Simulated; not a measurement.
# Sr2Hf: one candidate structure

Aim: relax Sr2Hf from this start, ThCu2 type (P6/mmm, No. 191), and see where it ends.

Computed with an electronic-structure code (DFT PBE, scalar-relativistic, plane waves, PAW, unless a step's input says otherwise).

## 1. The starting structure

It takes space group P6/mmm (No. 191, hexagonal). Conventional cell: a = 4.936 Å, b = 4.936 Å, c = 3.897 Å, α = 90.00°, β = 90.00°, γ = 120.00°. Around Sr (site symmetry -6m2) lie 3 Sr at 2.85 Å. Around Hf (site symmetry 6/mmm) lie 12 Sr at 3.45 Å and 2 Hf at 3.90 Å.

Coordinates:

```cif
data_structure
_symmetry_space_group_name_H-M 'P6/mmm'
_symmetry_Int_Tables_number 191
_cell_length_a 4.9364
_cell_length_b 4.9364
_cell_length_c 3.8972
_cell_angle_alpha 90.000
_cell_angle_beta 90.000
_cell_angle_gamma 120.000
_cell_volume 82.25
loop_
_atom_site_label
_atom_site_type_symbol
_atom_site_symmetry_multiplicity
_atom_site_Wyckoff_symbol
_atom_site_fract_x
_atom_site_fract_y
_atom_site_fract_z
_atom_site_occupancy
Sr1 Sr 2 d 0.33333 0.66667 0.50000 1
Hf1 Hf 1 a 0.00000 0.00000 0.00000 1
```

This is candidate A: ThCu2 type (P6/mmm, No. 191).

## 2. Quick check of gap, pressure and forces (candidate A)

Contents of input.yaml:

```yaml
crystal:
  lattice:
    - [4.936445651, 0.0, 0.0]
    - [-2.4682228254, 4.2750873382, 0.0]
    - [0.0, 0.0, 3.8971943268]
  atoms:
    - { symbol: Sr, position: [0.3333333333, 0.6666666667, 0.5] }
    - { symbol: Sr, position: [0.6666666667, 0.3333333333, 0.5] }
    - { symbol: Hf, position: [0.0, 0.0, 0.0] }
basis:
  ecutwfc: 420
kpoints:
  mp_grid: { grid: [6, 6, 6] }
hamiltonian:
  xc: pbe
scf:
  occupations: { method: gaussian, width: 0.1 }
  lower_state_search: "off"
output:
  forces: true
  stress: true
  eigenvalues: true
```

On the command line:

```bash
$ dft run input.yaml --threads 1 --pin off --max-ram 2560MiB --backend cpu --events-out ev --progress --plain --runs-dir out
```

Output, shortened:

```text
[...]
SCF converged after 7 iterations
Free energy (F): -22805.773356 eV
[...]
E sigma→0 (E₀):  -22805.762396 eV
Entropy (-TS):   -0.021920 eV (-7.307 meV/atom)
Fermi energy:    12.647412 eV
[...]
--- Forces (eV/Å), atoms counted from 1 ---
  atom   1  Sr    -0.00000000     0.00000000     0.00000000
  atom   2  Sr     0.00000000     0.00000000    -0.00000000
  atom   3  Hf    -0.00000000     0.00000000     0.00000000
[...]
--- Stress (GPa, compression-positive) ---
       18.621096      -0.000000      -0.000000
       -0.000000      18.621096      -0.000000
       -0.000000      -0.000000      -0.850368
  P = ⅓ Tr σ = 12.1306 GPa (121.306 kbar)
--- Band table (eV; the first three rows and the last of 28) ---
  k-point 0: bands = ["-49.7778", "-22.8076", "-22.1070", "-18.4314", "-18.4314", "-18.3433", "-5.7063", "-5.7063", "-4.6066", "-3.9615", "-3.8610", "-3.8610", "0.2315", "0.2334", "0.2451", "0.2451", "0.2558", "0.2558", "0.2657", "7.8141", "11.0997", "13.2443", "13.2443", "13.9445", [...]
[...]
```

Run time: 4.1 s. Hardware: 1 thread of Arm Neoverse V1, shared host; peak memory 0.36 GiB.

Read-out: pressure 12.1 GPa, largest force 0.00 eV/Å, gap on this mesh none (metal). With stress or forces this large, a rough relaxation on a coarse mesh goes ahead of the careful one.

## 3. Rough relaxation on the coarse mesh (candidate A)

input.yaml: that of step 2 with these lines changed.

```diff
@@ -12,3 +12,3 @@
 kpoints:
-  mp_grid: { grid: [6, 6, 6] }
+  mp_grid: { grid: [6, 6, 4] }
 hamiltonian:
@@ -22 +22,6 @@
   eigenvalues: true
+relax:
+  adjacent_minimum: "off"
+  f_tol: 0.04
+  max_steps: 70
+  cell: { stress_tol: 0.4 }
```

On the command line:

```bash
$ dft run input.yaml --threads 1 --pin off --max-ram 2560MiB --backend cpu --events-out ev --progress --plain --runs-dir out
```

Output:

```text
Warning: RAYON_NUM_THREADS=1 ignored (pool sized by the plan → 1); use --threads N
Engine: dft, aarch64-unknown-linux-gnu
Pseudopotentials: kind: paw
Pseudopotential: Sr, paw, valence charge 10, recommended cutoff 420 eV (normal), Sr.paw
Pseudopotential: Hf, paw, valence charge 26, recommended cutoff 420 eV (normal), Hf.paw
Functional definition: PBE
  parameter kappa = 0.804
  parameter beta = 0.06672455060314922
  exchange = pbe_x(kappa = kappa, mu = beta*pi^2/3)
  correlation = pbe_c(beta = beta)
Crystal: 3 atoms, lattice volume = 82.245 Å³
Basis set: ecut = 420 eV, 1639 PW (Γ), exchange–correlation on 72×72×54 points (8 copies of the dense FFT grid, shifted against one another)
Bands: 28, of which v1, the nominal top of the filled ones, is band 23 counted from 1 (22 counted from 0)
Symmetry: 24 space group operations
Space group: P6/mmm (ITA 191), of the structure as read, at distance tolerance 4.3e-5 Å
k-points: 21 of 144
Non-local potential: Sr, projectors of the file, l = 0: 3, l = 1: 2, l = 2: 2
Non-local potential: Hf, projectors of the file, l = 0: 3, l = 1: 2, l = 2: 2, l = 3: 3
PAW form: soft (Blöchl's): semilocal exchange-correlation on the pseudo side does not see the compensation charge
PAW one-centre angular grid: Sr, 110 points (default); XC on 64 Gauss nodes
PAW one-centre angular grid: Hf, 590 points (default); XC on 64 Gauss nodes
Initial density: superposition of atomic densities (neutral atoms: chi_scale 0, normalization atom), corrected by the library's trained network
Initial wavefunctions: pseudopotential atomic-orbital guess
Functional: x = pbe(κ = 0.804, μ = 0.2195149727645171), c = pbe(β = 0.06672455060314922)
SCF iter   1: F=—  HF=-22805.774881 eV  |F-HF|=—  |Δ(HF+E_count)|=         —  Δρ=4.47e-3  dr2=3.56e-2  ethr=1.77e-3  ⟨swp⟩=6.7  Hψ=2762  notcnv=0
preconditioner: auto → Kerker (q_TF=auto, 2.476 Å⁻¹)  [metal: Δε(μ)=0.041 eV  Ē_g=12.927 eV  σ=0.100 eV  W_gap=0.23  n_scr=20 (ndim 8)  ℏωp=23.9 eV  f_vac=0.000  D(μ)=6.07/eV (n_scr^D=70)]
SCF iter   2: F=—  HF=-22805.772641 eV  |F-HF|=—  |Δ(HF+E_count)|=   2.24e-3  Δρ=2.20e-3  dr2=6.42e-3  ethr=7.75e-5  ⟨swp⟩=2.2  Hψ=969  notcnv=0
SCF iter   3: F=—  HF=-22805.771919 eV  |F-HF|=—  |Δ(HF+E_count)|=   7.22e-4  Δρ=8.48e-4  dr2=1.13e-3  ethr=1.39e-5  ⟨swp⟩=2.0  Hψ=812  notcnv=0
SCF iter   4: F=—  HF=-22805.771563 eV  |F-HF|=—  |Δ(HF+E_count)|=   3.56e-4  Δρ=4.67e-4  dr2=2.81e-4  ethr=2.45e-6  ⟨swp⟩=2.0  Hψ=1066  notcnv=0
SCF iter   5: F=—  HF=-22805.771538 eV  |F-HF|=—  |Δ(HF+E_count)|=   2.50e-5  Δρ=1.18e-4  dr2=1.56e-5  ethr=6.11e-7  ⟨swp⟩=2.0  Hψ=807  notcnv=0
SCF iter   6: F=—  HF=-22805.771548 eV  |F-HF|=—  |Δ(HF+E_count)|=   1.07e-5  Δρ=2.99e-5  dr2=7.51e-7  ethr=3.39e-8  ⟨swp⟩=2.0  Hψ=1061  notcnv=0
SCF iter   7: F=-22805.771549 eV  HF=-22805.771549 eV  |F-HF|=7.46e-9  |Δ(HF+E_count)|=   7.41e-8  Δρ=7.43e-6  dr2=4.38e-8  ethr=2.17e-10  ⟨swp⟩=8.5  Hψ=3213  notcnv=0
SCF 1 converged in 7 iterations: F = -22805.771549 eV  dr2 = 4.38e-8
relax step   1: F+E_penalty+E_count = -22805.77154856 eV  Δ(F+E_penalty+E_count) = +0.000e0 eV  max|allowed force component| = 6.168e-17 eV/Å  Δτ_max = 0.0000 Å  P = +11.956 GPa  Ω = 82.245 Å³  (7 SCF iters, dr2 threshold 1.00e-7 eV, accepted)
Crystal: 3 atoms, lattice volume = 89.953 Å³
Basis set: ecut = 420 eV, 1771 PW (Γ), exchange–correlation on 72×72×54 points (8 copies of the dense FFT grid, shifted against one another)
Initial density: handed on by an earlier stage of this run
Initial wavefunctions: those handed on with the density
iter 1 solved again at ethr=1.92e-4 eV; its pass at ethr=3.10e-3 eV (dr2=8.83e-2 eV) is discarded
SCF iter   1: F=—  HF=-22806.558870 eV  |F-HF|=—  |Δ(HF+E_count)|=         —  Δρ=6.13e-3  dr2=8.86e-2  ethr=1.92e-4  ⟨swp⟩=1.0  Hψ=3691  notcnv=0
preconditioner: auto → Kerker (q_TF=auto, 2.440 Å⁻¹)  [metal: Δε(μ)=0.010 eV  Ē_g=12.996 eV  σ=0.100 eV  W_gap=0.06  n_scr=26 (ndim 8)  ℏωp=22.8 eV  f_vac=0.000  D(μ)=6.50/eV (n_scr^D=70)]
SCF iter   2: F=—  HF=-22806.543757 eV  |F-HF|=—  |Δ(HF+E_count)|=   1.51e-2  Δρ=2.93e-3  dr2=1.53e-2  ethr=1.92e-4  ⟨swp⟩=2.0  Hψ=654  notcnv=0
SCF iter   3: F=—  HF=-22806.541686 eV  |F-HF|=—  |Δ(HF+E_count)|=   2.07e-3  Δρ=1.33e-3  dr2=2.88e-3  ethr=3.32e-5  ⟨swp⟩=2.0  Hψ=817  notcnv=0
SCF iter   4: F=—  HF=-22806.539724 eV  |F-HF|=—  |Δ(HF+E_count)|=   1.96e-3  Δρ=6.91e-4  dr2=5.73e-4  ethr=6.26e-6  ⟨swp⟩=2.0  Hψ=1076  notcnv=0
SCF iter   5: F=—  HF=-22806.539724 eV  |F-HF|=—  |Δ(HF+E_count)|=   1.62e-7  Δρ=1.72e-4  dr2=3.18e-5  ethr=1.25e-6  ⟨swp⟩=2.0  Hψ=1050  notcnv=0
SCF iter   6: F=—  HF=-22806.539714 eV  |F-HF|=—  |Δ(HF+E_count)|=   1.03e-5  Δρ=6.43e-5  dr2=5.65e-6  ethr=6.91e-8  ⟨swp⟩=2.6  Hψ=1088  notcnv=0
SCF iter   7: F=-22806.539713 eV  HF=-22806.539713 eV  |F-HF|=1.18e-7  |Δ(HF+E_count)|=   8.58e-7  Δρ=1.55e-5  dr2=2.89e-7  ethr=6.52e-10  ⟨swp⟩=6.7  Hψ=3750  notcnv=0
SCF 2 converged in 7 iterations: F = -22806.539713 eV  dr2 = 2.89e-7
relax step   2: F+E_penalty+E_count = -22806.53971285 eV  Δ(F+E_penalty+E_count) = -7.682e-1 eV  max|allowed force component| = 1.604e-16 eV/Å  Δτ_max = 0.0000 Å  P = +6.923 GPa  Ω = 89.953 Å³  energy of the carried Pulay correction = -5.322e-4 eV  (7 SCF iters, dr2 threshold 3.00e-7 eV, accepted)
Crystal: 3 atoms, lattice volume = 95.731 Å³
Basis set: ecut = 420 eV, 1831 PW (Γ), exchange–correlation on 72×72×54 points (8 copies of the dense FFT grid, shifted against one another)
iter 1 solved again at ethr=1.00e-4 eV; its pass at ethr=3.10e-3 eV (dr2=4.60e-2 eV) is discarded
SCF iter   1: F=—  HF=-22807.097824 eV  |F-HF|=—  |Δ(HF+E_count)|=         —  Δρ=4.42e-3  dr2=4.70e-2  ethr=1.00e-4  ⟨swp⟩=2.1  Hψ=3907  notcnv=0
preconditioner: auto → Kerker (q_TF=auto, 2.415 Å⁻¹)  [metal: Δε(μ)=0.035 eV  Ē_g=12.978 eV  σ=0.100 eV  W_gap=0.20  n_scr=26 (ndim 8)  ℏωp=22.1 eV  f_vac=0.000  D(μ)=5.48/eV (n_scr^D=56)]
SCF iter   2: F=—  HF=-22807.089969 eV  |F-HF|=—  |Δ(HF+E_count)|=   7.86e-3  Δρ=2.28e-3  dr2=9.89e-3  ethr=1.00e-4  ⟨swp⟩=2.0  Hψ=694  notcnv=0
SCF iter   3: F=—  HF=-22807.088142 eV  |F-HF|=—  |Δ(HF+E_count)|=   1.83e-3  Δρ=7.28e-4  dr2=9.10e-4  ethr=2.15e-5  ⟨swp⟩=2.0  Hψ=916  notcnv=0
SCF iter   4: F=—  HF=-22807.087855 eV  |F-HF|=—  |Δ(HF+E_count)|=   2.88e-4  Δρ=4.89e-4  dr2=2.74e-4  ethr=1.98e-6  ⟨swp⟩=2.1  Hψ=1080  notcnv=0
SCF iter   5: F=—  HF=-22807.087822 eV  |F-HF|=—  |Δ(HF+E_count)|=   3.33e-5  Δρ=1.26e-4  dr2=2.45e-5  ethr=5.97e-7  ⟨swp⟩=2.0  Hψ=915  notcnv=0
SCF iter   6: F=—  HF=-22807.087823 eV  |F-HF|=—  |Δ(HF+E_count)|=   1.12e-6  Δρ=4.17e-5  dr2=2.41e-6  ethr=5.33e-8  ⟨swp⟩=2.0  Hψ=1070  notcnv=0
SCF iter   7: F=-22807.087822 eV  HF=-22807.087822 eV  |F-HF|=1.04e-8  |Δ(HF+E_count)|=   1.56e-7  Δρ=8.60e-6  dr2=7.83e-8  ethr=6.52e-10  ⟨swp⟩=7.4  Hψ=4034  notcnv=0
SCF 3 converged in 7 iterations: F = -22807.087822 eV  dr2 = 7.83e-8
relax step   3: F+E_penalty+E_count = -22807.08782249 eV  Δ(F+E_penalty+E_count) = -5.481e-1 eV  max|allowed force component| = 3.084e-16 eV/Å  Δτ_max = 0.0000 Å  P = +4.101 GPa  Ω = 95.731 Å³  energy of the carried Pulay correction = -8.923e-4 eV  (7 SCF iters, dr2 threshold 3.00e-7 eV, accepted)
[... 12 lines left out ...]
relax step   4: F+E_penalty+E_count = -22807.42870416 eV  Δ(F+E_penalty+E_count) = -3.409e-1 eV  max|allowed force component| = 7.401e-17 eV/Å  Δτ_max = 0.0000 Å  P = +1.961 GPa  Ω = 100.834 Å³  energy of the carried Pulay correction = -1.187e-3 eV  (7 SCF iters, dr2 threshold 3.00e-7 eV, accepted)
[... 12 lines left out ...]
relax step   5: F+E_penalty+E_count = -22807.57336906 eV  Δ(F+E_penalty+E_count) = -1.447e-1 eV  max|allowed force component| = 1.619e-16 eV/Å  Δτ_max = 0.0000 Å  P = +0.241 GPa  Ω = 104.815 Å³  energy of the carried Pulay correction = -1.399e-3 eV  (7 SCF iters, dr2 threshold 3.00e-7 eV, accepted)
[... 11 lines left out ...]
relax step   6: F+E_penalty+E_count = -22807.58242653 eV  Δ(F+E_penalty+E_count) = -9.057e-3 eV  max|allowed force component| = 1.234e-16 eV/Å  Δτ_max = 0.0000 Å  P = -0.069 GPa  Ω = 105.029 Å³  energy of the carried Pulay correction = -1.404e-3 eV  (6 SCF iters, dr2 threshold 3.00e-7 eV, accepted)
[... 13 lines left out ...]
relax step   7: F+E_penalty+E_count = -22807.62111525 eV  Δ(F+E_penalty+E_count) = -3.869e-2 eV  max|allowed force component| = 1.665e-16 eV/Å  Δτ_max = 0.0000 Å  P = +0.558 GPa  Ω = 105.029 Å³  stress off target by 7.96e-1 GPa  SCF on the basis re-selected at this cell (its energy is not comparable with the rows above)  (8 SCF iters)
[... 13 lines left out ...]
relax step   8: F+E_penalty+E_count = -22807.62640210 eV  Δ(F+E_penalty+E_count) = -5.287e-3 eV  max|allowed force component| = 1.665e-16 eV/Å  Δτ_max = 0.0000 Å  P = +0.180 GPa  Ω = 106.248 Å³  energy of the carried Pulay correction = -6.241e-5 eV  (7 SCF iters, dr2 threshold 3.00e-7 eV, accepted)
Basis set: ecut = 420 eV, 2081 PW (Γ), exchange–correlation on 90×90×48 points (8 copies of the dense FFT grid, shifted against one another)
iter 1 solved again at ethr=4.19e-7 eV; its pass at ethr=3.10e-3 eV (dr2=1.93e-4 eV) is discarded
SCF iter   1: F=—  HF=-22807.626462 eV  |F-HF|=—  |Δ(HF+E_count)|=         —  Δρ=9.83e-6  dr2=2.46e-8  ethr=4.19e-7  ⟨swp⟩=3.6  Hψ=4478  notcnv=0
eigensolver tolerance schedule: the retry pair's looser diagonalisation over-reported the residual by 7848.54 of it (diagonalisation noise at an unbounded share of the residual, at the tolerance the schedule requests for it); recorded, not acted on — ethr = c·dr2/N_el stays at c = 1.0e-1
preconditioner: auto → Kerker (q_TF=auto, 2.373 Å⁻¹)  [metal: Δε(μ)=0.008 eV  Ē_g=12.966 eV  σ=0.100 eV  W_gap=0.04  n_scr=26 (ndim 8)  ℏωp=21.0 eV  f_vac=0.000  D(μ)=8.41/eV (n_scr^D=100)]
SCF iter   2: F=—  HF=-22807.626469 eV  |F-HF|=—  |Δ(HF+E_count)|=   6.59e-6  Δρ=7.04e-6  dr2=4.67e-8  ethr=5.34e-11  ⟨swp⟩=3.8  Hψ=1717  notcnv=0
SCF iter   3: F=—  HF=-22807.626469 eV  |F-HF|=—  |Δ(HF+E_count)|=   6.83e-9  Δρ=3.95e-6  dr2=7.09e-9  ethr=5.34e-11  ⟨swp⟩=2.0  Hψ=1080  notcnv=0
SCF iter   4: F=-22807.626469 eV  HF=-22807.626469 eV  |F-HF|=1.20e-10  |Δ(HF+E_count)|=   3.89e-9  Δρ=1.17e-6  dr2=1.32e-9  ethr=4.17e-12  ⟨swp⟩=4.7  Hψ=2844  notcnv=0
SCF 9 converged in 4 iterations: F = -22807.626469 eV  dr2 = 1.32e-9
relax step   9: F+E_penalty+E_count = -22807.62646882 eV  Δ(F+E_penalty+E_count) = -6.672e-5 eV  max|allowed force component| = 2.899e-16 eV/Å  Δτ_max = 0.0000 Å  P = +0.179 GPa  Ω = 106.248 Å³  stress off target by 2.23e-1 GPa  SCF on the basis re-selected at this cell (its energy is not comparable with the rows above)  (4 SCF iters)
basis re-selected at this cell: Δ(F+E_penalty+E_count) = -6.672e-5 eV, ΔP = -0.001 GPa vs the last step (what re-selecting the basis moved, of the pressure what is left beyond the Pulay correction that the steps carried, after the strain that the cell walked since its last selection, with what the two solves' SCF thresholds leave and, on support functions, any second-order correction that the steps lacked; it is no measure of the basis error at this ecutwfc). The dense FFT grid was sized anew with the basis: this SCF ran on 45×45×24 points, the steps before it on 40×40×24, so part of this shift can come from that change (see relax.cell in the input reference). This SCF's stress stands 2.23e-1 GPa from its target on what of the cell is left free (relax.cell.stress_tol is 4.00e-1 GPa) and its largest allowed force component is 2.90e-16 eV/Å (relax.f_tol is 4.00e-2 eV/Å): within both
SCF converged after 4 iterations
Free energy (F): -22807.626469 eV
Harris-Foulkes:  -22807.626469 eV  (|F-HF|=1.20e-10)
Internal energy: -22807.584397 eV  (E = F + TS)
E sigma→0 (E₀):  -22807.605433 eV
Entropy (-TS):   -0.042072 eV (-14.024 meV/atom)
Fermi energy:    9.510630 eV
--- Per-component energies (eV) ---
  E_band       = -418.474595
  E_kinetic    = 908.955192
  E_local      = -8706.598358  (includes V_loc(G=0)·N_el)
  E_nonlocal   = -840.290698
  E_hartree    = 3730.092813
  E_xc         = -642.919803
  E_vxc        = -585.228740  (∫ρ·V_xc dr)
  E_paw        = -12315.425342  (= ΣΔE_a)
  E_vpaw       = 1344.502828  (= ΣTr[D̂ρ^β])
  E_aug_tail   = -0.000004  (compensation charges beyond the density's cutoff)
  E_ewald      = -4941.398198
  E_smearing   = -0.042072  (= −TS)
  E_closure    = -0.000000  (closes the sum)
  Σ components = -22807.626469   (vs F -22807.626469, Δ=0.00e0)
--- Forces (eV/Å), atoms counted from 1 ---
  atom   1  Sr     0.00000000     0.00000000     0.00000000
  atom   2  Sr    -0.00000000    -0.00000000    -0.00000000
  atom   3  Hf     0.00000000    -0.00000000     0.00000000
  max |Σ_I F_I| component: 1.85e-17 eV/Å
--- Stress (GPa, compression-positive) ---
        0.222711       0.000000      -0.000000
        0.000000       0.222711      -0.000000
       -0.000000      -0.000000       0.092908
  P = ⅓ Tr σ = 0.1794 GPa (1.794 kbar)
--- Band table (eV; the first three rows and the last of 21) ---
  k-point 0: bands = ["-53.2826", "-26.1044", "-26.0106", "-21.8890", "-21.8890", "-21.7027", "-8.3480", "-8.3480", "-7.8840", "-7.8840", "-7.7788", "-7.6848", "-3.2815", "-3.2810", "-3.2558", "-3.2558", "-3.2466", "-3.2466", "-3.2407", "4.7697", "8.3840", "9.5882", "9.5882", "9.6020", "9.6020", "10.7348", "11.2457", "12.1495"]
  k-point 1: bands = ["-53.2787", "-26.0614", "-25.9695", "-21.8788", "-21.8788", "-21.8066", "-8.2833", "-8.2833", "-8.2446", "-8.1100", "-7.8362", "-7.8362", "-3.2812", "-3.2807", "-3.2531", "-3.2486", "-3.2486", "-3.2484", "-3.2484", "5.8903", "9.2447", "9.2447", "9.2829", "9.2829", "9.5801", "11.7813", "11.7813", "12.3669"]
  k-point 2: bands = ["-53.2748", "-26.0178", "-25.9280", "-21.9085", "-21.8686", "-21.8686", "-8.6706", "-8.5036", "-8.2171", "-8.2171", "-7.7875", "-7.7875", "-3.2808", "-3.2805", "-3.2644", "-3.2506", "-3.2506", "-3.2408", "-3.2408", "8.2904", "8.5688", "8.8655", "8.8655", "8.8704", "8.8704", "11.3365", "11.3365", "13.0288"]
  k-point 20: bands = ["-53.2748", "-25.9730", "-25.9730", "-21.9089", "-21.8687", "-21.8687", "-8.5864", "-8.5864", "-8.2763", "-8.0060", "-8.0060", "-7.7221", "-3.2811", "-3.2806", "-3.2642", "-3.2509", "-3.2509", "-3.2408", "-3.2408", "7.7111", "8.8471", "8.8471", "9.6921", "9.6921", "9.8243", "10.6597", "10.6597", "12.0225"]
--- Relaxed structure (7 steps of the walk, 7 accepted, 2 SCFs on fresh bases) ---
  F+E_penalty+E_count = -22807.62646882 eV   max|allowed force component| = 2.899e-16 eV/Å   (the final SCF, on the basis selected at the relaxed cell)
  cell:  # Å, volume = 106.2485 Å³
    - [6.024049404913943, -7.045519077188515e-11, -2.186172235677912e-34]
    - [-3.0120247023959554, 5.2169798183432325, -1.4312881397496091e-34]
    - [-1.1506170818357797e-34, -1.1506170818357799e-34, 3.3807651589371894]
  atoms:
    - { symbol: Sr, position: [0.33333333333333326, 0.6666666666666665, 0.4999999999999999] }
    - { symbol: Sr, position: [0.6666666666666666, 0.33333333333333326, 0.4999999999999999] }
    - { symbol: Hf, position: [2.026287675406508e-34, 6.713180593762829e-35, -2.059098784587072e-36] }
```

Run time: 36 s. Hardware: 1 thread of Arm Neoverse V1, shared host; peak memory 0.39 GiB.

The steps of the relaxation:

| step | energy from step 1 (eV/cell) | largest force component (eV/Å) | pressure (GPa) | volume (Å³) |
| --- | --- | --- | --- | --- |
| 1 | 0.0000 | 0.0000 | 11.96 | 82.25 |
| 2 | -0.7682 | 0.0000 | 6.92 | 89.95 |
| 3 | -1.3163 | 0.0000 | 4.10 | 95.73 |
| 4 | -1.6572 | 0.0000 | 1.96 | 100.83 |
| 5 | -1.8018 | 0.0000 | 0.24 | 104.82 |
| 6 | -1.8109 | 0.0000 | -0.07 | 105.03 |
| 7 | -1.8496 | 0.0000 | 0.56 | 105.03 |
| 8 | -1.8549 | 0.0000 | 0.18 | 106.25 |
| 9 | -1.8549 | 0.0000 | 0.18 | 106.25 |

Step 1 is the start. Steps 7, 9 each repeat the geometry before them on a plane-wave basis chosen anew, so the energy can jump there without any move.

|  | before | after | change |
| --- | --- | --- | --- |
| a (Å) | 4.936 | 6.024 | +22.0 % |
| b (Å) | 4.936 | 6.024 | +22.0 % |
| c (Å) | 3.897 | 3.381 | -13.3 % |
| volume (Å³/atom) | 27.42 | 35.42 | +29.2 % |
| shortest distance (Å) | 2.850 | 3.381 | +18.6 % |
| space group (0.01 Å) | P6/mmm | P6/mmm | same |

The run keeps the 24 symmetry operations of the start, so it could not have lowered the symmetry.

[end of part 1 of 2]
